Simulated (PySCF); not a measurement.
# H2: levels of theory

The task, for H2: compare levels of theory; the runs are relaxation and vibrations and intensities.

Program: PySCF 2.14.0. Level of theory: relaxation, HF, aug-cc-pvtz, and further levels as typed in the inputs. These are calculated values, not measurements.

**1. Starting point**

Bond lengths: H1–H2 0.740 Å.

Structure file:

```xyz
2

H     0.0000    0.0000    0.0000
H     0.0000    0.0000    0.7400
```

**2. Relaxation: H2**

Input file run.py:

```python
from pyscf import gto, scf
from pyscf.geomopt.geometric_solver import optimize
mol = gto.M(atom="mol.xyz", basis="aug-cc-pvtz", verbose=4)
mf = scf.RHF(mol).run(conv_tol=1e-9)
m = optimize(mf, maxsteps=60)
print("optimised structure (A):")
for k in range(m.natm): print(m.atom_symbol(k), *(f"{x:.8f}" for x in m.atom_coords(unit="A")[k]))
```

On the command line:

```console
python run.py
```

Log:

```text
[INPUT] num. atoms = 2
[INPUT] num. electrons = 2
[INPUT] charge = 0
[INPUT] spin (= nelec alpha-beta = 2S) = 0
[INPUT] symmetry False subgroup None
[INPUT] Mole.unit = angstrom
[INPUT] Symbol           X                Y                Z      unit          X                Y                Z       unit  Magmom
[INPUT]  1 H      0.000000000000   0.000000000000   0.000000000000 AA    0.000000000000   0.000000000000   0.000000000000 Bohr   0.0
[INPUT]  2 H      0.000000000000   0.000000000000   0.740000000000 AA    0.000000000000   0.000000000000   1.398397332178 Bohr   0.0

nuclear repulsion = 0.715104339081081
number of shells = 18
number of NR pGTOs = 50
number of NR cGTOs = 46
basis = aug-cc-pvtz
ecp = {}

******** <class 'pyscf.scf.hf.RHF'> ********
method = RHF
initial guess = minao
damping factor = 0
level_shift factor = 0
DIIS = <class 'pyscf.scf.diis.CDIIS'>
diis_start_cycle = 1
diis_space = 8
diis_damp = 0
SCF conv_tol = 1e-09
SCF conv_tol_grad = None
SCF max_cycles = 50
direct_scf = True
direct_scf_tol = 1e-13
Set gradient conv threshold to 3.16228e-05
Initial guess from minao.
init E= -0.813283323433918
  HOMO = -0.554953250471805  LUMO = 0.0489669827263786  gap/eV = 16.43351
cycle= 1 E= -1.13204575914718  delta_E= -0.319  |g|= 0.0448  |ddm|= 0.657
  HOMO = -0.602231247727905  LUMO = 0.0521851648401582  gap/eV = 17.80758
cycle= 2 E= -1.13299708392314  delta_E= -0.000951  |g|= 0.00731  |ddm|= 0.0264
  HOMO = -0.595062860828273  LUMO = 0.0525391979793889  gap/eV = 17.62215
cycle= 3 E= -1.13303340631117  delta_E= -3.63e-05  |g|= 0.000951  |ddm|= 0.0074
  HOMO = -0.594663555395642  LUMO = 0.0525726477639876  gap/eV = 17.61219
cycle= 4 E= -1.13303397518862  delta_E= -5.69e-07  |g|= 4.42e-05  |ddm|= 0.00127
  HOMO = -0.594663076454987  LUMO = 0.05257425044124  gap/eV = 17.61222
cycle= 5 E= -1.13303397642922  delta_E= -1.24e-09  |g|= 2.16e-06  |ddm|= 6.78e-05
  HOMO = -0.594662572310502  LUMO = 0.0525742348198842  gap/eV = 17.61221
cycle= 6 E= -1.13303397643232  delta_E= -3.1e-12  |g|= 1.85e-07  |ddm|= 7.53e-06
  HOMO = -0.594662690876573  LUMO = 0.0525742382053156  gap/eV = 17.61221
Extra cycle  E= -1.13303397643234  delta_E= -2.31e-14  |g|= 4.49e-08  |ddm|= 2.65e-07
converged SCF energy = -1.13303397643234
Create scanner for <class 'pyscf.grad.rhf.Gradients'>
Create scanner for <class 'pyscf.scf.hf.RHF'>

Geometry optimization cycle 1
Cartesian coordinates (Angstrom)
 Atom        New coordinates             dX        dY        dZ
   H   0.000000   0.000000   0.000000    0.000000  0.000000  0.000000
   H   0.000000   0.000000   0.740000    0.000000  0.000000  0.000000

WARN: Mole.unit (angstrom) is changed to Bohr

New geometry
   1 H      0.000000000000   0.000000000000   0.000000000000 AA    0.000000000000   0.000000000000   0.000000000000 Bohr
   2 H      0.000000000000   0.000000000000   0.740000000000 AA    0.000000000000   0.000000000000   1.398397332178 Bohr

******** <class 'pyscf.scf.hf.RHF_Scanner'> ********
method = RHF_Scanner
initial guess = minao
damping factor = 0
level_shift factor = 0
DIIS = <class 'pyscf.scf.diis.CDIIS'>
diis_start_cycle = 1
diis_space = 8
diis_damp = 0
SCF conv_tol = 1e-09
SCF conv_tol_grad = None
SCF max_cycles = 50
direct_scf = True
direct_scf_tol = 1e-13
Set gradient conv threshold to 3.16228e-05
init E= -1.13303397643234
  HOMO = -0.594662716118686  LUMO = 0.0525742364064527  gap/eV = 17.61221
cycle= 1 E= -1.13303397643234  delta_E= -2.66e-15  |g|= 1.16e-08  |ddm|= 6.89e-08
  HOMO = -0.594662721226032  LUMO = 0.052574235973852  gap/eV = 17.61221
Extra cycle  E= -1.13303397643234  delta_E= -4.44e-16  |g|= 3.03e-09  |ddm|= 1.79e-08
converged SCF energy = -1.13303397643234

******** <class 'pyscf.grad.rhf.Gradients_Scanner'> for <class 'pyscf.scf.hf.RHF_Scanner'> ********
unit = Eh/Bohr
--------------- RHF_Scanner gradients ---------------
         x                y                z
0 H    -0.0000000000     0.0000000000    -0.0041386883
1 H     0.0000000000    -0.0000000000     0.0041386883
----------------------------------------------
cycle 1: E = -1.13303397643  dE = -1.13303  norm(grad) = 0.00585299

Geometry optimization cycle 2
Cartesian coordinates (Angstrom)
 Atom        New coordinates             dX        dY        dZ
   H   0.000000  -0.000000   0.002798    0.000000 -0.000000  0.002798
   H  -0.000000   0.000000   0.737202   -0.000000  0.000000 -0.002798
New geometry
   1 H      0.000000000000  -0.000000000000   0.002797817986 AA    0.000000000000  -0.000000000000   0.005287109741 Bohr
   2 H     -0.000000000000   0.000000000000   0.737202182014 AA   -0.000000000000   0.000000000000   1.393110222437 Bohr

******** <class 'pyscf.scf.hf.RHF_Scanner'> ********
method = RHF_Scanner
initial guess = minao
damping factor = 0
level_shift factor = 0
DIIS = <class 'pyscf.scf.diis.CDIIS'>
diis_start_cycle = 1
diis_space = 8
diis_damp = 0
SCF conv_tol = 1e-09
SCF conv_tol_grad = None
SCF max_cycles = 50
direct_scf = True
direct_scf_tol = 1e-13
Set gradient conv threshold to 3.16228e-05
init E= -1.13541297534369
  HOMO = -0.595599734756951  LUMO = 0.0532524183997586  gap/eV = 17.65617
cycle= 1 E= -1.13305528372214  delta_E= 0.00236  |g|= 0.00111  |ddm|= 0.00187
  HOMO = -0.596580633522857  LUMO = 0.0526372462323689  gap/eV = 17.66612
cycle= 2 E= -1.13305582064731  delta_E= -5.37e-07  |g|= 0.000173  |ddm|= 0.000733
  HOMO = -0.596405048918411  LUMO = 0.0526454731110608  gap/eV = 17.66156
cycle= 3 E= -1.13305583980385  delta_E= -1.92e-08  |g|= 2.15e-05  |ddm|= 0.000199
  HOMO = -0.596394862070523  LUMO = 0.0526463776813242  gap/eV = 17.66131
cycle= 4 E= -1.13305584007898  delta_E= -2.75e-10  |g|= 8.85e-07  |ddm|= 3.36e-05
  HOMO = -0.596394785946814  LUMO = 0.052646404970665  gap/eV = 17.66131
Extra cycle  E= -1.13305584007951  delta_E= -5.26e-13  |g|= 2.02e-07  |ddm|= 1.26e-06
converged SCF energy = -1.13305584007951

******** <class 'pyscf.grad.rhf.Gradients_Scanner'> for <class 'pyscf.scf.hf.RHF_Scanner'> ********
unit = Eh/Bohr
--------------- RHF_Scanner gradients ---------------
         x                y                z
0 H     0.0000000000     0.0000000000     0.0000279480
1 H    -0.0000000000    -0.0000000000    -0.0000279480
----------------------------------------------
cycle 2: E = -1.13305584008  dE = -2.18636e-05  norm(grad) = 3.95244e-05

Geometry optimization cycle 3
Cartesian coordinates (Angstrom)
 Atom        New coordinates             dX        dY        dZ
   H   0.000000  -0.000000   0.002779   -0.000000 -0.000000 -0.000019
   H  -0.000000   0.000000   0.737221    0.000000  0.000000  0.000019
New geometry
   1 H      0.000000000000  -0.000000000000   0.002779051459 AA    0.000000000000  -0.000000000000   0.005251646144 Bohr
   2 H     -0.000000000000   0.000000000000   0.737220948541 AA   -0.000000000000   0.000000000000   1.393145686034 Bohr

******** <class 'pyscf.scf.hf.RHF_Scanner'> ********
method = RHF_Scanner
initial guess = minao
damping factor = 0
level_shift factor = 0
DIIS = <class 'pyscf.scf.diis.CDIIS'>
diis_start_cycle = 1
diis_space = 8
diis_damp = 0
SCF conv_tol = 1e-09
SCF conv_tol_grad = None
SCF max_cycles = 50
direct_scf = True
direct_scf_tol = 1e-13
Set gradient conv threshold to 3.16228e-05
init E= -1.13303996688533
  HOMO = -0.596388438615207  LUMO = 0.0526418577635255  gap/eV = 17.66101
cycle= 1 E= -1.13305584102628  delta_E= -1.59e-05  |g|= 7.47e-06  |ddm|= 1.26e-05
  HOMO = -0.596381835463185  LUMO = 0.0526459940906604  gap/eV = 17.66095
cycle= 2 E= -1.13305584105034  delta_E= -2.41e-11  |g|= 1.16e-06  |ddm|= 4.91e-06
  HOMO = -0.596382860232161  LUMO = 0.0526459465050634  gap/eV = 17.66097
Extra cycle  E= -1.13305584105116  delta_E= -8.19e-13  |g|= 2.48e-07  |ddm|= 1.16e-06
converged SCF energy = -1.13305584105116

******** <class 'pyscf.grad.rhf.Gradients_Scanner'> for <class 'pyscf.scf.hf.RHF_Scanner'> ********
unit = Eh/Bohr
--------------- RHF_Scanner gradients ---------------
         x                y                z
0 H     0.0000000000    -0.0000000000    -0.0000006440
1 H    -0.0000000000     0.0000000000     0.0000006440
----------------------------------------------
cycle 3: E = -1.13305584105  dE = -9.71648e-10  norm(grad) = 9.10733e-07
optimised structure (A):
H 0.00000000 -0.00000000 0.00277905
H -0.00000000 0.00000000 0.73722095
```

Wall time 0.99 s (1 thread of Intel Xeon at 2.30GHz, shared host).

**3. Vibrations and intensities: vibrations and intensities, HF, aug-cc-pvtz**

It takes the final geometry of step 2.

Input file run.py:

```python
from pyscf import gto, scf
from pyscf.hessian import thermo
import numpy as np
mol = gto.M(atom="mol.xyz", basis="aug-cc-pvtz", verbose=4)
mf = scf.RHF(mol).run(conv_tol=1e-9)
mol.verbose = 0; x = mol.atom_coords(); n = x.size; h = np.zeros((n, n + 3))
def point(d):  # for finite differences of the forces
    m = mol.set_geom_(x + d.reshape(-1, 3), unit="Bohr", inplace=False); s = scf.RHF(m)
    s.run(mf.make_rdm1(), conv_tol=1e-10); g = s.nuc_grad_method()
    return np.append(g.kernel(), s.dip_moment(unit="AU", verbose=0))
for k in range(n): d = np.zeros(n); d[k] = 0.01; h[k] = (point(d) - point(-d)) / 0.02
H = (h[:, :n] + h[:, :n].T) / 2
f = thermo.harmonic_analysis(mol, H.reshape(mol.natm, 3, mol.natm, 3).transpose(0, 2, 1, 3))
print("harmonic vibrations: frequency (1/cm), infrared intensity (km/mol)")
for w, q in zip(f["freq_wavenumber"], f["norm_mode"]): t = q.ravel() @ h[:, n:]; print(f"  {w.real - w.imag:9.2f} {974.88 * t @ t:9.2f}")
```

On the command line:

```console
python run.py
```

Log:

```text
[INPUT] num. atoms = 2
[INPUT] num. electrons = 2
[INPUT] charge = 0
[INPUT] spin (= nelec alpha-beta = 2S) = 0
[INPUT] symmetry False subgroup None
[INPUT] Mole.unit = angstrom
[INPUT] Symbol           X                Y                Z      unit          X                Y                Z       unit  Magmom
[INPUT]  1 H      0.000000000000   0.000000000000   0.002779050000 AA    0.000000000000   0.000000000000   0.005251643386 Bohr   0.0
[INPUT]  2 H      0.000000000000   0.000000000000   0.737220950000 AA    0.000000000000   0.000000000000   1.393145688792 Bohr   0.0

nuclear repulsion = 0.720516096535342
number of shells = 18
number of NR pGTOs = 50
number of NR cGTOs = 46
basis = aug-cc-pvtz
ecp = {}

******** <class 'pyscf.scf.hf.RHF'> ********
method = RHF
initial guess = minao
damping factor = 0
level_shift factor = 0
DIIS = <class 'pyscf.scf.diis.CDIIS'>
diis_start_cycle = 1
diis_space = 8
diis_damp = 0
SCF conv_tol = 1e-09
SCF conv_tol_grad = None
SCF max_cycles = 50
direct_scf = True
direct_scf_tol = 1e-13
Set gradient conv threshold to 3.16228e-05
[... 1 set-up line as earlier in the session ...]
init E= -0.814173012534532
  HOMO = -0.557762436033785  LUMO = 0.0491022471182712  gap/eV = 16.51363
cycle= 1 E= -1.13206512806155  delta_E= -0.318  |g|= 0.0448  |ddm|= 0.656
  HOMO = -0.603987684581214  LUMO = 0.0522621147579045  gap/eV = 17.85747
cycle= 2 E= -1.13301893583948  delta_E= -0.000954  |g|= 0.00731  |ddm|= 0.0265
  HOMO = -0.596785321735645  LUMO = 0.0526112845959943  gap/eV = 17.67098
cycle= 3 E= -1.13305526959224  delta_E= -3.63e-05  |g|= 0.000953  |ddm|= 0.00741
  HOMO = -0.596383909556713  LUMO = 0.0526443682256541  gap/eV = 17.66096
cycle= 4 E= -1.13305583982366  delta_E= -5.7e-07  |g|= 4.4e-05  |ddm|= 0.00127
  HOMO = -0.596383437785263  LUMO = 0.0526459468590219  gap/eV = 17.66099
cycle= 5 E= -1.13305584104809  delta_E= -1.22e-09  |g|= 2.15e-06  |ddm|= 6.71e-05
  HOMO = -0.596382929635238  LUMO = 0.0526459321659722  gap/eV = 17.66097
cycle= 6 E= -1.13305584105117  delta_E= -3.08e-12  |g|= 1.85e-07  |ddm|= 7.47e-06
  HOMO = -0.59638304688402  LUMO = 0.0526459355587317  gap/eV = 17.66098
Extra cycle  E= -1.13305584105119  delta_E= -2.18e-14  |g|= 4.46e-08  |ddm|= 2.64e-07
converged SCF energy = -1.13305584105119
harmonic vibrations: frequency (1/cm), infrared intensity (km/mol)
    4585.28      0.00
```

Wall time 1.9 s (1 thread of Intel Xeon at 2.30GHz, shared host).

Harmonic frequencies from the force constants, with isotope-averaged masses (PySCF's default) and rigid motions projected out (i: imaginary):

```tsv
mode	cm⁻¹	IR (km/mol)
1	4585	0.0
```

(Part 1 of 2 ends here.)
